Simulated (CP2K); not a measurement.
**GaSiNH6O (SMILES N[SiH](O)[GaH2]): GFN1-xTB**

Aim: the energy change on altering one bond length of GaSiNH6O at GFN1-xTB, from 2 runs. 

Program for the calculation: CP2K 2026.2.

3 further runs of the same task are left out: 1 that didn't finish, 2 set aside as unsound or not needed.

## Step 1: Starting point

GaSiNH6O has 10 atoms, charge 0, and is taken as a singlet. As SMILES, `N[SiH](O)[GaH2]`. The shape comes from GFN2-xTB, which is rough for such elements, and wasn't checked as a minimum. This is one conformer, not always the lowest.

Bond lengths: N1–Si2 1.738 Å, Si2–O3 1.750 Å, Si2–Ga4 2.383 Å, N1–H5 1.007 Å, N1–H6 1.010 Å, Si2–H7 1.479 Å, O3–H8 0.964 Å, Ga4–H9 1.594 Å, Ga4–H10 1.587 Å. Some angles: N1–Si2–O3 102.0°, N1–Si2–Ga4 128.1°, O3–Si2–Ga4 60.2°, N1–Si2–H7 100.2°, O3–Si2–H7 104.1°, Ga4–Si2–H7 130.5°, Si2–N1–H5 118.2°, Si2–N1–H6 118.1°, Si2–O3–H8 120.8°, Si2–Ga4–H9 121.5°.

## Step 2: Energy and forces at GFN1-xTB

Contents of molecule.inp:

```
&GLOBAL
    PROJECT_NAME molecule
    RUN_TYPE ENERGY_FORCE
    PRINT_LEVEL MEDIUM
&END GLOBAL

&FORCE_EVAL
    METHOD QUICKSTEP
    &DFT
        &QS
            METHOD XTB
            EPS_DEFAULT 1.0E-10
            &XTB
                GFN_TYPE 1
                CHECK_ATOMIC_CHARGES F
            &END XTB
        &END QS
        &POISSON
            PERIODIC NONE
            POISSON_SOLVER ANALYTIC
        &END POISSON
        &SCF
            SCF_GUESS ATOMIC
            EPS_SCF 1.0E-07
            MAX_SCF 150
            ADDED_MOS 4
            &DIAGONALIZATION
                ALGORITHM STANDARD
            &END DIAGONALIZATION
            &MIXING
                METHOD BROYDEN_MIXING
                ALPHA 0.4
                NBUFFER 8
            &END MIXING
            &SMEAR ON
                METHOD FERMI_DIRAC
                ELECTRONIC_TEMPERATURE [K] 300
            &END SMEAR
        &END SCF
        &PRINT
            &MOMENTS
                PERIODIC F
                REFERENCE COM
                MAX_MOMENT 1
            &END MOMENTS
            &MO ON
                ENERGIES T
                OCCUPATION_NUMBERS T
                NDIGITS 6
                &EACH
                    QS_SCF 0
                &END EACH
                ADD_LAST NUMERIC
            &END MO
            &HIRSHFELD OFF
            &END HIRSHFELD
        &END PRINT
    &END DFT
    &SUBSYS
        &CELL
            ABC 12.9 11.6 12
            PERIODIC NONE
        &END CELL
        &COORD
            N      4.604325     5.158005     5.024660
            Si     6.265755     5.666015     5.076690
            O      6.819535     4.942815     6.570590
            Ga     7.340785     7.015985     6.719970
            H      4.129235     5.173485     4.136860
            H      3.979595     5.498125     5.742350
            H      6.836585     4.799355     4.022750
            H      6.657025     4.011345     6.758030
            H      6.545925     7.588655     7.977250
            H      8.920405     7.117455     6.836760
        &END COORD
    &END SUBSYS
    &PRINT
        &FORCES ON
        &END FORCES
    &END PRINT
&END FORCE_EVAL
```

Launch:

```
OMP_NUM_THREADS=1 cp2k.psmp molecule.inp > molecule.out
```

Output (excerpt; [...] marks lines left out):

```text
CP2K| version string:                                       CP2K version 2026.2
[...]
 GLOBAL| Method name                                                        CP2K
[...]
 GLOBAL| Run type                                                   ENERGY_FORCE
[...]
                             - Atoms:                                         10
[...]
                             - Spherical basis functions:                     38
[...]
 Number of electrons:                                                         24
[...]
     1 NoMix/Diag. 0.40E+00    0.0     0.62164314       -14.2846508286 -1.43E+01
[...]
    71 Broy./Diag. 0.40E+00    0.0     0.00000010       -14.4027456359  7.59E-08
  *** SCF run converged in    71 steps ***
[...]
  Fermi energy:                                                -0.25618858843455
[...]
 TB_DIPOLE| Moment [Debye]         -1.77980928      -0.60920315      -1.45001338
 TB_DIPOLE| Derivative [a.u.]       0.00000000       0.00000000       0.00000000
[...]
 ENERGY| Total FORCE_EVAL ( QS ) energy [hartree]            -14.402745638607701
 FORCES| Atomic forces [hartree/bohr]
 FORCES|   Atom     x               y               z               |f|
 FORCES|      1  1.93645566E-03  1.02881276E-02 -4.70788447E-03   1.14786587E-02
 FORCES|      2  1.08033538E-02 -3.14491562E-03  1.46536418E-02   1.84751770E-02
 FORCES|      3 -8.05271995E-03 -2.11985904E-02 -1.08400832E-02   2.51343179E-02
 FORCES|      4  3.08172379E-03  1.78085120E-02 -5.82818774E-04   1.80825827E-02
 FORCES|      5 -5.25944462E-03 -2.94043784E-03  5.23040551E-05   6.02583340E-03
 FORCES|      6 -3.22974523E-03 -3.88275019E-03 -1.05346047E-03   5.15914550E-03
 FORCES|      7 -2.03423667E-03  3.81367448E-03  2.38316942E-04   4.32885977E-03
 FORCES|      8  4.67879264E-03  3.47170686E-03  7.05953092E-03   9.15318665E-03
 FORCES|      9  1.84966115E-03 -2.70224510E-03 -4.57659589E-03   5.62748655E-03
 FORCES|     10 -3.77384053E-03 -1.51308177E-03 -2.42950886E-04   4.07312091E-03
 FORCES| Sum    -1.95156391E-17  3.97468516E-16 -1.78784938E-16
 FORCES| Total atomic force                                       4.36263837E-16
[...]
```

It took 0.44 s on 1 thread of Arm Neoverse V1, shared host.

## Step 3: The distorted shape, same level

Contents of run.inp:

```
&GLOBAL
  PROJECT_NAME run
  RUN_TYPE ENERGY_FORCE
  PRINT_LEVEL MEDIUM
&END GLOBAL
&FORCE_EVAL
  METHOD QUICKSTEP
  &DFT
    &QS
      METHOD XTB
      EPS_DEFAULT 1.0E-10
      &XTB
        GFN_TYPE 1
        CHECK_ATOMIC_CHARGES F
      &END XTB
    &END QS
    &POISSON
      PERIODIC NONE
      POISSON_SOLVER ANALYTIC
    &END POISSON
    &SCF
      SCF_GUESS ATOMIC
      EPS_SCF 1.0E-07
      MAX_SCF 150
      ADDED_MOS 4
      &DIAGONALIZATION
        ALGORITHM STANDARD
      &END DIAGONALIZATION
      &MIXING
        METHOD BROYDEN_MIXING
        ALPHA 0.4
        NBUFFER 8
      &END MIXING
      &SMEAR ON
        METHOD FERMI_DIRAC
        ELECTRONIC_TEMPERATURE [K] 300
      &END SMEAR
    &END SCF
    &PRINT
      &MOMENTS
        PERIODIC F
        REFERENCE COM
        MAX_MOMENT 1
      &END MOMENTS
      &MO ON
        ENERGIES T
        OCCUPATION_NUMBERS T
        NDIGITS 6
        &EACH
          QS_SCF 0
        &END EACH
        ADD_LAST NUMERIC
      &END MO
      &HIRSHFELD OFF
      &END HIRSHFELD
    &END PRINT
  &END DFT
  &SUBSYS
    &CELL
      ABC 12.9 11.6 12
      PERIODIC NONE
    &END CELL
    &COORD
      N      4.573082     5.158005     5.024660
      Si     6.234512     5.666015     5.076690
      O      6.788292     4.942815     6.570590
      Ga     7.309542     7.015985     6.719970
      H      4.097992     5.173485     4.136860
      H      4.010838     5.464105     5.670565
      H      6.805342     4.799355     4.022750
      H      6.625782     4.011345     6.758030
      H      6.514682     7.588655     7.977250
      H      8.889162     7.117455     6.836760
    &END COORD
  &END SUBSYS
  &PRINT
    &FORCES ON
    &END FORCES
  &END PRINT
&END FORCE_EVAL
```

Launch:

```
OMP_NUM_THREADS=1 cp2k.psmp -i run.inp > run.out 2>&1
```

Output (excerpt; [...] marks lines left out):

```text
CP2K| version string:                                       CP2K version 2026.2
[...]
 GLOBAL| Method name                                                        CP2K
[...]
 GLOBAL| Run type                                                   ENERGY_FORCE
[...]
                             - Atoms:                                         10
[...]
                             - Spherical basis functions:                     38
[...]
 Number of electrons:                                                         24
[...]
     1 NoMix/Diag. 0.40E+00    0.0     0.62303464       -14.2766239158 -1.43E+01
[...]
    82 Broy./Diag. 0.40E+00    0.0     0.00000006       -14.3926585731 -9.40E-09
  *** SCF run converged in    82 steps ***
[...]
  Fermi energy:                                                -0.25665874536750
[...]
 TB_DIPOLE| Moment [Debye]         -1.71633058      -0.59820257      -1.44939920
 TB_DIPOLE| Derivative [a.u.]       0.00000000       0.00000000       0.00000000
[...]
 ENERGY| Total FORCE_EVAL ( QS ) energy [hartree]            -14.392658571572348
 FORCES| Atomic forces [hartree/bohr]
 FORCES|   Atom     x               y               z               |f|
 FORCES|      1  7.33387948E-02 -2.70203747E-02 -8.87338038E-02   1.18247061E-01
 FORCES|      2  1.12063259E-02 -3.77086029E-03  1.36097148E-02   1.80284626E-02
 FORCES|      3 -8.17392413E-03 -2.11539412E-02 -1.08259163E-02   2.51297180E-02
 FORCES|      4  3.08718862E-03  1.78202712E-02 -5.10204541E-04   1.80929022E-02
 FORCES|      5 -3.34478201E-03 -3.87162794E-03 -1.53041485E-03   5.34034074E-03
 FORCES|      6 -7.72849456E-02  3.48905065E-02  8.56572984E-02   1.20530009E-01
 FORCES|      7 -1.57468089E-03  3.87417407E-03  1.17070529E-04   4.18360492E-03
 FORCES|      8  4.66927489E-03  3.44758665E-03  7.07088736E-03   9.14797408E-03
 FORCES|      9  1.86149506E-03 -2.69845681E-03 -4.59768705E-03   5.64672996E-03
 FORCES|     10 -3.78474662E-03 -1.51727753E-03 -2.56944573E-04   4.08564053E-03
 FORCES| Sum    -5.33427469E-17 -5.14345511E-16  1.01752374E-16
 FORCES| Total atomic force                                       5.27020207E-16
[...]
```

Wall time 0.46 s (1 thread of Arm Neoverse V1, shared host).

## Step 4: Summary of results

Level: GFN1-xTB.

| quantity | value |
| --- | --- |
| first shape: total energy | -14.40275 Eh |
| first shape: dipole moment (from atomic charges alone) | 2.38 D |
| first shape: HOMO energy | -10.11 eV |
| first shape: LUMO energy | -6.08 eV |
| first shape: HOMO–LUMO gap | 4.03 eV |
| first shape: dispersion energy | -7.88 kJ/mol |
| first shape: largest force on an atom | 1.292 eV/Å |
| distorted shape: total energy | -14.39266 Eh |
| distorted shape: dipole moment (from atomic charges alone) | 2.32 D |
| distorted shape: HOMO energy | -10.12 eV |
| distorted shape: LUMO energy | -6.09 eV |
| distorted shape: HOMO–LUMO gap | 4.03 eV |
| distorted shape: dispersion energy | -7.89 kJ/mol |
| distorted shape: largest force on an atom | 6.198 eV/Å |
| energy change with the N1–H6 bond shortened from 1.010 to 0.909 Å | 0.274 eV |

In words: With the N1–H6 bond shortened from 1.010 to 0.909 Å the energy rises by 0.27 eV (26.5 kJ/mol). The first shape isn't relaxed at this level, so the change isn't measured from a minimum. The largest force (first shape) is 1.29 eV/Å: the shape isn't a stationary point for this species at this level. The dipole (first shape) comes from point charges on the atoms alone, without atomic dipoles, so it is partial. The dipole (distorted shape) comes from point charges on the atoms alone, without atomic dipoles, so it is partial.
